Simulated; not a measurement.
# SnCl2 (1T (CdI2) bulk type): maximally localised Wannier functions

Where do the localised orbitals of SnCl2 (1T (CdI2) bulk type) sit, how far are they spread, and how do the settings change that? Plan: PBE, anion s p, 6×6×4; PBE, anion s p, 6×6×2; PBE, anion p, 6×6×4; PBE, all s p, disentangled, 6×6×4; r2SCAN, anion s p, 6×6×4; r2SCAN, anion p, 6×6×4; r2SCAN, all s p, disentangled, 6×6×4; HSE06, anion s p, 6×6×4; HSE06, anion p, 6×6×4 (level, trial orbitals, Wannier mesh).

Program: an electronic-structure code. Level of theory: plane waves, PAW. These are calculated values, not measurements.

1 further run of the same task is left out (it didn't finish). Runs told in other sessions of the task aren't counted.

### 1 Starting point

Symmetry: P-3m1, No. 164, trigonal system. The conventional cell has a = 4.230 Å, b = 4.230 Å, c = 5.734 Å, α = 90.00°, β = 90.00°, γ = 120.00°. Around Sn (site symmetry -3m) lie 6 Cl at 2.86 Å. Around Cl (site symmetry 3m) lie 3 Sn at 2.86 Å.

As a file:

```
Sn Cl
1.0
     4.23027    0.00000    0.00000
    -2.11514    3.66353    0.00000
     0.00000    0.00000    5.73427
Sn Cl
1 2
Direct
  0.00000 0.00000 0.00000
  0.33333 0.66667 0.25955
  0.66667 0.33333 0.74045
```

Cell and atoms come from an earlier r2SCAN+rVV10 relaxation. No run includes spin-orbit coupling, which matters for Sn.

### 2 PBE, anion s p, 6×6×4

Input file input.yaml:

```yaml
crystal:
  lattice:
    - [4.230274319, 0.0, 0.0]
    - [-2.1151371595, 3.6635250252, 0.0]
    - [0.0, 0.0, 5.7342731527]
  atoms:
    - { symbol: Sn, position: [0.0, 0.0, 0.0] }
    - { symbol: Cl, position: [0.3333333333, 0.6666666667, 0.2595520302] }
    - { symbol: Cl, position: [0.6666666667, 0.3333333333, 0.7404479698] }
kpoints:
  mp_grid: { grid: [6, 6, 4] }
  band_path:
    path:
      - [[0.0, 0.0, 0.0], [0.5, 3.627230061803e-17, -1.990306011851e-18], [0.3333333333333, 0.3333333333333, -1.326870674567e-18], [0.0, 0.0, 0.0], [1.21530730744e-35, -5.763246851701e-36, 0.5], [0.5, 3.654255034942e-17, 0.5], [0.3333333333333, 0.3333333333333, 0.5], [1.21530730744e-35, -5.763246851701e-36, 0.5]]
      - [[0.5, 3.654255034942e-17, 0.5], [0.5, 3.627230061803e-17, -1.990306011851e-18]]
      - [[0.3333333333333, 0.3333333333333, 0.5], [0.3333333333333, 0.3333333333333, -1.326870674567e-18]]
    npoints: 10
hamiltonian:
  xc: pbe
scf:
  occupations: { method: fixed }
  n_extra_bands: 6
output:
  forces: false
  stress: false
  eigenvalues: true
  wannier:
    kmesh: [6, 6, 4]
    projections: [{ species: Cl, l: s, shell: 3 }, { species: Cl, l: p, shell: 3 }]
    minimise: true
    write_hr: true
    conv_tol: 1.0e-08
    max_iter: 3000
```

Launch:

```bash
$ dft run input.yaml --threads 4 --pin off --max-ram 3686MiB --backend cpu --events-out ev --progress --plain --runs-dir out
```

Standard output:

```text
Warning: RAYON_NUM_THREADS=4 ignored (pool sized by the plan → 4); use --threads N
scf.n_extra_bands = 6 over 14 filled bands (N_el = 28.0): the run solves 20 bands
Engine: dft, aarch64-unknown-linux-gnu
Pseudopotentials: kind: paw
Pseudopotential: Sn, paw, valence charge 14, recommended cutoff 420 eV (normal), Sn.paw
Pseudopotential: Cl, paw, valence charge 7, recommended cutoff 420 eV (normal), Cl.paw
Functional definition: PBE
  parameter kappa = 0.804
  parameter beta = 0.06672455060314922
  exchange = pbe_x(kappa = kappa, mu = beta*pi^2/3)
  correlation = pbe_c(beta = beta)
Crystal: 3 atoms, lattice volume = 88.868 Å³
Basis set: ecut = 420 eV, 1717 PW (Γ)
Bands: 20, of which v1, the nominal top of the filled ones, is band 14 counted from 1 (13 counted from 0)
Symmetry: 12 space group operations
Space group: P-3m1 (ITA 164), of the structure as read, at distance tolerance 4.5e-5 Å
k-points: 24 of 144
Non-local potential: Sn, projectors of the file, l = 0: 2, l = 1: 2, l = 2: 2, l = 3: 2
Non-local potential: Cl, projectors of the file, l = 0: 2, l = 1: 2, l = 2: 2
PAW form: soft (Blöchl's): semilocal exchange-correlation on the pseudo side does not see the compensation charge
PAW one-centre angular grid: Sn, 590 points (default); XC on 64 Gauss nodes
PAW one-centre angular grid: Cl, 110 points (default); XC on 64 Gauss nodes
Initial density: superposition of atomic densities (neutral atoms: chi_scale 0, normalization atom), corrected by the library's trained network
Initial wavefunctions: pseudopotential atomic-orbital guess
Functional: x = pbe(κ = 0.804, μ = 0.2195149727645171), c = pbe(β = 0.06672455060314922)
SCF iter   1: F=—  HF=-8186.103597 eV  |F-HF|=—  |Δ(HF+E_count)|=         —  Δρ=1.27e-3  dr2=2.29e-3  ethr=1.77e-3  ⟨swp⟩=4.8  Hψ=2033  notcnv=0  defer=87
preconditioner: auto → Resta (q_TF=auto, 2.251 Å⁻¹)  ε∞=2.5  [insulator: Δε(μ)=2.046 eV  Ē_g=17.015 eV  n_scr=22 (ndim 8)  ℏωp=20.8 eV  f_vac=0.093  ε∞_Penn≈2.5]
SCF iter   2: F=—  HF=-8186.102150 eV  |F-HF|=—  |Δ(HF+E_count)|=   1.45e-3  Δρ=7.15e-4  dr2=3.68e-4  ethr=8.19e-6  ⟨swp⟩=2.3  Hψ=1072  notcnv=0  defer=93
SCF iter   3: F=—  HF=-8186.102272 eV  |F-HF|=—  |Δ(HF+E_count)|=   1.22e-4  Δρ=3.45e-4  dr2=1.18e-4  ethr=1.31e-6  ⟨swp⟩=1.3  Hψ=447  notcnv=0  defer=93
SCF iter   4: F=—  HF=-8186.102364 eV  |F-HF|=—  |Δ(HF+E_count)|=   9.13e-5  Δρ=4.93e-5  dr2=4.11e-6  ethr=4.20e-7  ⟨swp⟩=2.0  Hψ=634  notcnv=0  defer=74
SCF iter   5: F=—  HF=-8186.102373 eV  |F-HF|=—  |Δ(HF+E_count)|=   9.33e-6  Δρ=2.66e-5  dr2=4.08e-7  ethr=1.47e-8  ⟨swp⟩=2.0  Hψ=622  notcnv=0  defer=51
SCF iter   6: F=-8186.102374 eV  HF=-8186.102374 eV  |F-HF|=2.70e-8  |Δ(HF+E_count)|=   8.18e-7  Δρ=4.90e-6  dr2=3.18e-8  ethr=3.57e-10  ⟨swp⟩=9.2  Hψ=2624  notcnv=0
SCF 1 converged in 6 iterations: F = -8186.102374 eV  dr2 = 3.18e-8
NSCF: frozen V_eff on 93 k-points
NSCF: frozen V_eff on 27 k-points
the Wannier pass solved 27 of the 144 points of its mesh, and has the states at the others by symmetry: states obtained by the crystal's operations at points that were solved too leave a residual of 1.97e-13 eV (read by the count's bands and the next), within 1.11e-5 eV
SCF converged after 6 iterations
Free energy (F): -8186.102374 eV
Harris-Foulkes:  -8186.102374 eV  (|F-HF|=2.70e-8)
Internal energy: -8186.102374 eV  (E = F + TS)
E sigma→0 (E₀):  -8186.102374 eV
Fermi energy:    3.702365 eV
--- Per-component energies (eV) ---
  E_band       = -202.205025
  E_kinetic    = 505.798418
  E_local      = -1815.530035  (includes V_loc(G=0)·N_el)
  E_nonlocal   = 23.662628
  E_hartree    = 881.542222
  E_xc         = -597.827989
  E_vxc        = -340.539865  (∫ρ·V_xc dr)
  E_paw        = -5448.515338  (= ΣΔE_a)
  E_vpaw       = -338.680414  (= ΣTr[D̂ρ^β])
  E_aug_tail   = 0.000182  (compensation charges beyond the density's cutoff)
  E_ewald      = -1735.232462
  E_smearing   = -0.000000  (= −TS)
  E_closure    = 0.000000  (closes the sum)
  Σ components = -8186.102374   (vs F -8186.102374, Δ=0.00e0)
--- Band table (eV; the first three rows and the last of 24) ---
  k-point 0: bands = ["-17.0953", "-17.0819", "-17.0819", "-17.0753", "-17.0753", "-11.0572", "-10.4160", "-2.2035", "1.3323", "1.3323", "1.3811", "1.3811", "2.1307", "2.2385", "6.0288", "7.6860", "7.6860", "11.4457", "12.8083", "12.8083"]
  k-point 1: bands = ["-17.0952", "-17.0819", "-17.0819", "-17.0753", "-17.0753", "-10.9855", "-10.5028", "-2.1156", "1.2745", "1.2745", "1.4553", "1.4553", "1.4820", "2.9039", "5.8979", "7.5836", "7.5836", "11.7298", "12.3620", "12.3620"]
  k-point 2: bands = ["-17.0951", "-17.0819", "-17.0819", "-17.0753", "-17.0753", "-10.8704", "-10.6329", "-2.0211", "1.1716", "1.2471", "1.2471", "1.4992", "1.4992", "3.2416", "5.7469", "7.4866", "7.4866", "12.0583", "12.0583", "12.2918"]
  k-point 23: bands = ["-17.0947", "-17.0947", "-17.0849", "-17.0693", "-17.0693", "-10.4779", "-10.4779", "-2.7172", "-0.2280", "-0.2280", "0.2493", "1.9174", "1.9174", "3.7024", "7.7293", "7.7293", "8.0657", "12.2751", "12.2751", "12.5092"]
Wannier search: line search 1 of at most 3000: gauge-dependent spread (as the search counts it) 3.0135604 Å², largest recent change 5.3e-1 Å² and fall left 2.6e-2 Å² against conv_tol 1.0e-8 Å², 0 stops escaped
```

Wall time 2.1 s (4 threads of Arm Neoverse V2, shared host); peak memory 0.35 GiB.

wannier.win, as written (k points left out):

```
! dft wannier90 interface
! projections by site (counted from 0) and shell: 1 3S, 2 3S, 1 3P, 2 3P
! states of the run's bands (counted from 1): 6-7, 9-14
! their least projectability: 0.4747
num_bands = 8
num_wann  = 8
num_iter  = 2000
conv_tol = 1e-8
conv_window = 5
guiding_centres = true
write_hr = true

begin unit_cell_cart
Ang
  4.230274318982151  0.0  0.0
  -2.1151371594910753  3.663525025215458  0.0
  0.0  0.0  5.7342731527
end unit_cell_cart

begin atoms_frac
Sn  0.0  0.0  0.0
Cl  0.3333333333333333  0.6666666666666666  0.2595520302
Cl  0.6666666666666666  0.3333333333333333  0.7404479698
end atoms_frac

mp_grid = 6 6 4
```

wannier.win names the bands that the functions span: 6-7, 9-14 (counted from 1; 14 are filled).

The head of wannier.spreads.toml:

```toml
omega_i_ang2 = 13.379815925222886
omega_d_ang2 = 0.04977084901022753
omega_od_ang2 = 1.1242810014178903
omega_total_ang2 = 14.553867775651003
least_projectability = 0.4747248971283276
b_vectors_match_mmn = true
n_iter = 25
converged = true
rejected_fitted_steps = 1
```

The functions (centres in Å, on-site energies from the top of the filled bands):

| n | x | y | z | spread (Å²) | on-site (eV) | nearest atoms | distance (Å) |
| --- | --- | --- | --- | --- | --- | --- | --- |
| 1 | 0.000 | 2.442 | 1.819 | 1.771 | -6.932 | Cl2 | 0.33 |
| 2 | 2.115 | 1.221 | 3.916 | 1.771 | -6.932 | Cl3 | 0.33 |
| 3 | 0.490 | 2.726 | 1.133 | 1.835 | -4.814 | Cl2 | 0.67 |
| 4 | -0.490 | 2.726 | 1.133 | 1.835 | -4.814 | Cl2 | 0.67 |
| 5 | 0.000 | 1.876 | 1.133 | 1.835 | -4.814 | Cl2 | 0.67 |
| 6 | 1.625 | 0.938 | 4.602 | 1.835 | -4.814 | Cl3 | 0.67 |
| 7 | 2.606 | 0.938 | 4.602 | 1.835 | -4.814 | Cl3 | 0.67 |
| 8 | 2.115 | 1.788 | 4.602 | 1.835 | -4.814 | Cl3 | 0.67 |

The largest hoppings ⟨m, 0|H|n, R⟩, one of each Hermitian pair (signs follow the phases of the functions):

| m | n | R | distance (Å) | t (eV) |
| --- | --- | --- | --- | --- |
| 2 | 6 | 0 0 0 | 0.89 | -3.362 |
| 1 | 3 | 0 0 0 | 0.89 | 3.362 |
| 1 | 5 | 0 0 0 | 0.89 | 3.362 |
| 1 | 4 | 0 0 0 | 0.89 | 3.362 |
| 2 | 8 | 0 0 0 | 0.89 | -3.362 |
| 2 | 7 | 0 0 0 | 0.89 | -3.362 |
| 6 | 8 | 0 0 0 | 0.98 | -2.412 |
| 6 | 7 | 0 0 0 | 0.98 | -2.412 |
| 3 | 5 | 0 0 0 | 0.98 | -2.412 |
| 3 | 4 | 0 0 0 | 0.98 | -2.412 |
| 4 | 5 | 0 0 0 | 0.98 | -2.412 |
| 7 | 8 | 0 0 0 | 0.98 | -2.412 |
| 7 | 4 | 1 -1 1 | 4.38 | -0.630 |
| 3 | 6 | 1 1 -1 | 4.38 | -0.630 |

Interpolated bands at the corners of the path, eV from the top of the filled bands:

| point | e1 | e2 | e3 | e4 | e5 | e6 | e7 | e8 |
| --- | --- | --- | --- | --- | --- | --- | --- | --- |
| Γ | -14.76 | -14.12 | -2.37 | -2.37 | -2.32 | -2.32 | -1.57 | -1.46 |
| M | -14.33 | -14.10 | -3.72 | -3.30 | -3.05 | -2.21 | -2.02 | -0.43 |
| K | -14.18 | -14.18 | -3.46 | -3.46 | -3.02 | -2.47 | -2.47 | -0.41 |
| Γ | -14.76 | -14.12 | -2.37 | -2.37 | -2.32 | -2.32 | -1.57 | -1.46 |
| A | -14.57 | -14.34 | -2.53 | -2.46 | -2.46 | -2.20 | -2.20 | -0.46 |
| L | -14.26 | -14.16 | -4.23 | -3.06 | -2.45 | -2.36 | -2.14 | -0.55 |
| H | -14.18 | -14.18 | -3.93 | -3.93 | -3.45 | -1.78 | -1.78 | 0.00 |
| A | -14.57 | -14.34 | -2.53 | -2.46 | -2.46 | -2.20 | -2.20 | -0.46 |
| L | -14.26 | -14.16 | -4.23 | -3.06 | -2.45 | -2.36 | -2.14 | -0.55 |
| M | -14.33 | -14.10 | -3.72 | -3.30 | -3.05 | -2.21 | -2.02 | -0.43 |
| H | -14.18 | -14.18 | -3.93 | -3.93 | -3.45 | -1.78 | -1.78 | 0.00 |
| K | -14.18 | -14.18 | -3.46 | -3.46 | -3.02 | -2.47 | -2.47 | -0.41 |

Along the path each interpolated band stays within 0.00, 0.00, 0.00, 0.00, 0.00, 0.00, 0.00, 0.00 eV of the nearest computed level, from the lowest band up.

### 3 PBE, anion s p, 6×6×2

input.yaml, as its differences from that of step 2:

```diff
@@ -27,3 +27,3 @@
   wannier:
-    kmesh: [6, 6, 4]
+    kmesh: [6, 6, 2]
     projections: [{ species: Cl, l: s, shell: 3 }, { species: Cl, l: p, shell: 3 }]
```

Launch:

```bash
$ dft run input.yaml --threads 4 --pin off --max-ram 3686MiB --backend cpu --events-out ev --progress --plain --runs-dir out
```

Standard output (excerpt; [...] marks lines left out):

```text
Warning: RAYON_NUM_THREADS=4 ignored (pool sized by the plan → 4); use --threads N
scf.n_extra_bands = 6 over 14 filled bands (N_el = 28.0): the run solves 20 bands
[...]
[... 4 set-up lines as earlier in the session ...]
[...]
Crystal: 3 atoms, lattice volume = 88.868 Å³
[...]
E sigma→0 (E₀):  -8186.102374 eV
Fermi energy:    3.702365 eV
[...]
--- Band table (eV; the first three rows and the last of 24) ---
  k-point 0: bands = ["-17.0953", "-17.0819", "-17.0819", "-17.0753", "-17.0753", "-11.0572", "-10.4160", "-2.2035", "1.3323", "1.3323", "1.3811", "1.3811", "2.1307", "2.2385", "6.0288", "7.6860", "7.6860", "11.4457", "12.8083", "12.8083"]
[...]
Wannier search: line search 1 of at most 3000: gauge-dependent spread (as the search counts it) 3.0353514 Å², largest recent change 4.6e-1 Å² and fall left 2.4e-2 Å² against conv_tol 1.0e-8 Å², 0 stops escaped
```

Wall time 1.8 s (4 threads of Arm Neoverse V2, shared host); peak memory 0.35 GiB.

wannier.win names the bands that the functions span: 6-7, 9-14 (counted from 1; 14 are filled).

The head of wannier.spreads.toml:

```toml
omega_i_ang2 = 12.915750466888909
omega_d_ang2 = 0.045645345600449715
omega_od_ang2 = 1.1522686820368742
omega_total_ang2 = 14.113664494526233
least_projectability = 0.4755299236761847
b_vectors_match_mmn = true
n_iter = 24
converged = true
rejected_fitted_steps = 1
```

The functions (centres in Å, on-site energies from the top of the filled bands):

| n | x | y | z | spread (Å²) | on-site (eV) | nearest atoms | distance (Å) |
| --- | --- | --- | --- | --- | --- | --- | --- |
| 1 | 0.000 | 2.442 | 1.844 | 1.725 | -6.706 | Cl2 | 0.36 |
| 2 | 2.115 | 1.221 | 3.890 | 1.725 | -6.706 | Cl3 | 0.36 |
| 3 | 0.493 | 2.727 | 1.149 | 1.777 | -4.889 | Cl2 | 0.66 |
| 4 | -0.493 | 2.727 | 1.149 | 1.777 | -4.889 | Cl2 | 0.66 |
| 5 | 0.000 | 1.873 | 1.149 | 1.777 | -4.889 | Cl2 | 0.66 |
| 6 | 1.622 | 0.937 | 4.586 | 1.777 | -4.889 | Cl3 | 0.66 |
| 7 | 2.608 | 0.937 | 4.586 | 1.777 | -4.889 | Cl3 | 0.66 |
| 8 | 2.115 | 1.790 | 4.586 | 1.777 | -4.889 | Cl3 | 0.66 |

Along the path each interpolated band stays within 0.00, 0.00, 0.01, 0.01, 0.02, 0.01, 0.02, 0.03 eV of the nearest computed level, from the lowest band up.

### 4 PBE, anion p, 6×6×4

input.yaml, as its differences from that of step 3:

```diff
@@ -27,4 +27,4 @@
   wannier:
-    kmesh: [6, 6, 2]
-    projections: [{ species: Cl, l: s, shell: 3 }, { species: Cl, l: p, shell: 3 }]
+    kmesh: [6, 6, 4]
+    projections: [{ species: Cl, l: p, shell: 3 }]
     minimise: true
```

Launch:

```bash
$ dft run input.yaml --threads 4 --pin off --max-ram 3686MiB --backend cpu --events-out ev --progress --plain --runs-dir out
```

Standard output:

```text
Warning: RAYON_NUM_THREADS=4 ignored (pool sized by the plan → 4); use --threads N
scf.n_extra_bands = 6 over 14 filled bands (N_el = 28.0): the run solves 20 bands
[... 9 set-up lines as earlier in the session ...]
Crystal: 3 atoms, lattice volume = 88.868 Å³
Basis set: ecut = 420 eV, 1717 PW (Γ)
Bands: 20, of which v1, the nominal top of the filled ones, is band 14 counted from 1 (13 counted from 0)
[... 2 set-up lines as earlier in the session ...]
k-points: 24 of 144
[... 8 set-up lines as earlier in the session ...]
SCF iter   1: F=—  HF=-8186.103597 eV  |F-HF|=—  |Δ(HF+E_count)|=         —  Δρ=1.27e-3  dr2=2.29e-3  ethr=1.77e-3  ⟨swp⟩=4.8  Hψ=2033  notcnv=0  defer=87
preconditioner: auto → Resta (q_TF=auto, 2.251 Å⁻¹)  ε∞=2.5  [insulator: Δε(μ)=2.046 eV  Ē_g=17.015 eV  n_scr=22 (ndim 8)  ℏωp=20.8 eV  f_vac=0.093  ε∞_Penn≈2.5]
SCF iter   2: F=—  HF=-8186.102150 eV  |F-HF|=—  |Δ(HF+E_count)|=   1.45e-3  Δρ=7.15e-4  dr2=3.68e-4  ethr=8.19e-6  ⟨swp⟩=2.3  Hψ=1072  notcnv=0  defer=93
SCF iter   3: F=—  HF=-8186.102272 eV  |F-HF|=—  |Δ(HF+E_count)|=   1.22e-4  Δρ=3.45e-4  dr2=1.18e-4  ethr=1.31e-6  ⟨swp⟩=1.3  Hψ=447  notcnv=0  defer=93
SCF iter   4: F=—  HF=-8186.102364 eV  |F-HF|=—  |Δ(HF+E_count)|=   9.13e-5  Δρ=4.93e-5  dr2=4.11e-6  ethr=4.20e-7  ⟨swp⟩=2.0  Hψ=634  notcnv=0  defer=74
SCF iter   5: F=—  HF=-8186.102373 eV  |F-HF|=—  |Δ(HF+E_count)|=   9.33e-6  Δρ=2.66e-5  dr2=4.08e-7  ethr=1.47e-8  ⟨swp⟩=2.0  Hψ=622  notcnv=0  defer=51
SCF iter   6: F=-8186.102374 eV  HF=-8186.102374 eV  |F-HF|=2.70e-8  |Δ(HF+E_count)|=   8.18e-7  Δρ=4.90e-6  dr2=3.18e-8  ethr=3.57e-10  ⟨swp⟩=9.2  Hψ=2624  notcnv=0
SCF 1 converged in 6 iterations: F = -8186.102374 eV  dr2 = 3.18e-8
NSCF: frozen V_eff on 93 k-points
NSCF: frozen V_eff on 27 k-points
the Wannier pass solved 27 of the 144 points of its mesh, and has the states at the others by symmetry: states obtained by the crystal's operations at points that were solved too leave a residual of 1.97e-13 eV (read by the count's bands and the next), within 1.11e-5 eV
SCF converged after 6 iterations
Free energy (F): -8186.102374 eV
Harris-Foulkes:  -8186.102374 eV  (|F-HF|=2.70e-8)
Internal energy: -8186.102374 eV  (E = F + TS)
E sigma→0 (E₀):  -8186.102374 eV
Fermi energy:    3.702365 eV
--- Per-component energies (eV) ---
  E_band       = -202.205025
  E_kinetic    = 505.798418
  E_local      = -1815.530035  (includes V_loc(G=0)·N_el)
  E_nonlocal   = 23.662628
  E_hartree    = 881.542222
  E_xc         = -597.827989
  E_vxc        = -340.539865  (∫ρ·V_xc dr)
  E_paw        = -5448.515338  (= ΣΔE_a)
  E_vpaw       = -338.680414  (= ΣTr[D̂ρ^β])
  E_aug_tail   = 0.000182  (compensation charges beyond the density's cutoff)
  E_ewald      = -1735.232462
  E_smearing   = -0.000000  (= −TS)
  E_closure    = 0.000000  (closes the sum)
  Σ components = -8186.102374   (vs F -8186.102374, Δ=0.00e0)
--- Band table (eV; the first three rows and the last of 24) ---
  k-point 0: bands = ["-17.0953", "-17.0819", "-17.0819", "-17.0753", "-17.0753", "-11.0572", "-10.4160", "-2.2035", "1.3323", "1.3323", "1.3811", "1.3811", "2.1307", "2.2385", "6.0288", "7.6860", "7.6860", "11.4457", "12.8083", "12.8083"]
  k-point 1: bands = ["-17.0952", "-17.0819", "-17.0819", "-17.0753", "-17.0753", "-10.9855", "-10.5028", "-2.1156", "1.2745", "1.2745", "1.4553", "1.4553", "1.4820", "2.9039", "5.8979", "7.5836", "7.5836", "11.7298", "12.3620", "12.3620"]
  k-point 2: bands = ["-17.0951", "-17.0819", "-17.0819", "-17.0753", "-17.0753", "-10.8704", "-10.6329", "-2.0211", "1.1716", "1.2471", "1.2471", "1.4992", "1.4992", "3.2416", "5.7469", "7.4866", "7.4866", "12.0583", "12.0583", "12.2918"]
  k-point 23: bands = ["-17.0947", "-17.0947", "-17.0849", "-17.0693", "-17.0693", "-10.4779", "-10.4779", "-2.7172", "-0.2280", "-0.2280", "0.2493", "1.9174", "1.9174", "3.7024", "7.7293", "7.7293", "8.0657", "12.2751", "12.2751", "12.5092"]
Wannier search: line search 1 of at most 3000: gauge-dependent spread (as the search counts it) 0.8069351 Å², largest recent change 6.4e-2 Å² and fall left 4.1e-2 Å² against conv_tol 1.0e-8 Å², 0 stops escaped
```

Run time: 2 s. Hardware: 4 threads of Arm Neoverse V2, shared host; peak memory 0.35 GiB.

wannier.win names the bands that the functions span: 9-14 (counted from 1; 14 are filled).

The head of wannier.spreads.toml:

```toml
omega_i_ang2 = 14.245596147227005
omega_d_ang2 = 0.008062064929688827
omega_od_ang2 = 0.493574196552288
omega_total_ang2 = 14.747232408708982
least_projectability = 0.4770107299626699
b_vectors_match_mmn = true
n_iter = 22
converged = true
rejected_fitted_steps = 2
```

The functions (centres in Å, on-site energies from the top of the filled bands):

| n | x | y | z | spread (Å²) | on-site (eV) | nearest atoms | distance (Å) |
| --- | --- | --- | --- | --- | --- | --- | --- |
| 1 | -0.246 | 2.585 | 1.263 | 2.458 | -2.367 | Cl2 | 0.36 |
| 2 | 0.246 | 2.585 | 1.263 | 2.458 | -2.367 | Cl2 | 0.36 |
| 3 | 0.000 | 2.158 | 1.263 | 2.458 | -2.367 | Cl2 | 0.36 |
| 4 | 2.361 | 1.079 | 4.471 | 2.458 | -2.367 | Cl3 | 0.36 |
| 5 | 1.869 | 1.079 | 4.471 | 2.458 | -2.367 | Cl3 | 0.36 |
| 6 | 2.115 | 1.506 | 4.471 | 2.458 | -2.367 | Cl3 | 0.36 |

The largest hoppings ⟨m, 0|H|n, R⟩, one of each Hermitian pair (signs follow the phases of the functions):

| m | n | R | distance (Å) | t (eV) |
| --- | --- | --- | --- | --- |
| 4 | 1 | 1 -1 1 | 5.00 | -0.670 |
| 6 | 3 | 1 1 1 | 5.00 | -0.670 |
| 2 | 5 | 1 1 -1 | 5.00 | -0.670 |
| 6 | 4 | 0 1 0 | 3.74 | 0.367 |
| 2 | 1 | 1 0 0 | 3.74 | -0.367 |
| 6 | 5 | 1 1 0 | 3.74 | -0.367 |
| 1 | 3 | 0 1 0 | 3.74 | 0.367 |
| 4 | 5 | 1 0 0 | 3.74 | -0.367 |
| 2 | 3 | 1 1 0 | 3.74 | -0.367 |
| 6 | 3 | 0 0 1 | 3.36 | 0.281 |
| 2 | 5 | 0 1 -1 | 3.36 | 0.281 |
| 4 | 1 | 1 0 1 | 3.36 | 0.281 |
| 6 | 3 | 1 0 1 | 3.36 | 0.281 |
| 5 | 2 | 0 0 1 | 3.36 | 0.281 |

Interpolated bands at the corners of the path, eV from the top of the filled bands:

| point | e1 | e2 | e3 | e4 | e5 | e6 |
| --- | --- | --- | --- | --- | --- | --- |
| Γ | -2.37 | -2.37 | -2.32 | -2.32 | -1.57 | -1.46 |
| M | -3.72 | -3.30 | -3.05 | -2.21 | -2.02 | -0.43 |
| K | -3.46 | -3.46 | -3.02 | -2.47 | -2.47 | -0.41 |
| Γ | -2.37 | -2.37 | -2.32 | -2.32 | -1.57 | -1.46 |
| A | -2.53 | -2.46 | -2.46 | -2.20 | -2.20 | -0.46 |
| L | -4.23 | -3.06 | -2.45 | -2.36 | -2.14 | -0.55 |
| H | -3.93 | -3.93 | -3.45 | -1.78 | -1.78 | 0.00 |
| A | -2.53 | -2.46 | -2.46 | -2.20 | -2.20 | -0.46 |
| L | -4.23 | -3.06 | -2.45 | -2.36 | -2.14 | -0.55 |
| M | -3.72 | -3.30 | -3.05 | -2.21 | -2.02 | -0.43 |
| H | -3.93 | -3.93 | -3.45 | -1.78 | -1.78 | 0.00 |
| K | -3.46 | -3.46 | -3.02 | -2.47 | -2.47 | -0.41 |

Along the path each interpolated band stays within 0.00, 0.00, 0.00, 0.00, 0.00, 0.00 eV of the nearest computed level, from the lowest band up.

[end of part 1 of 3]
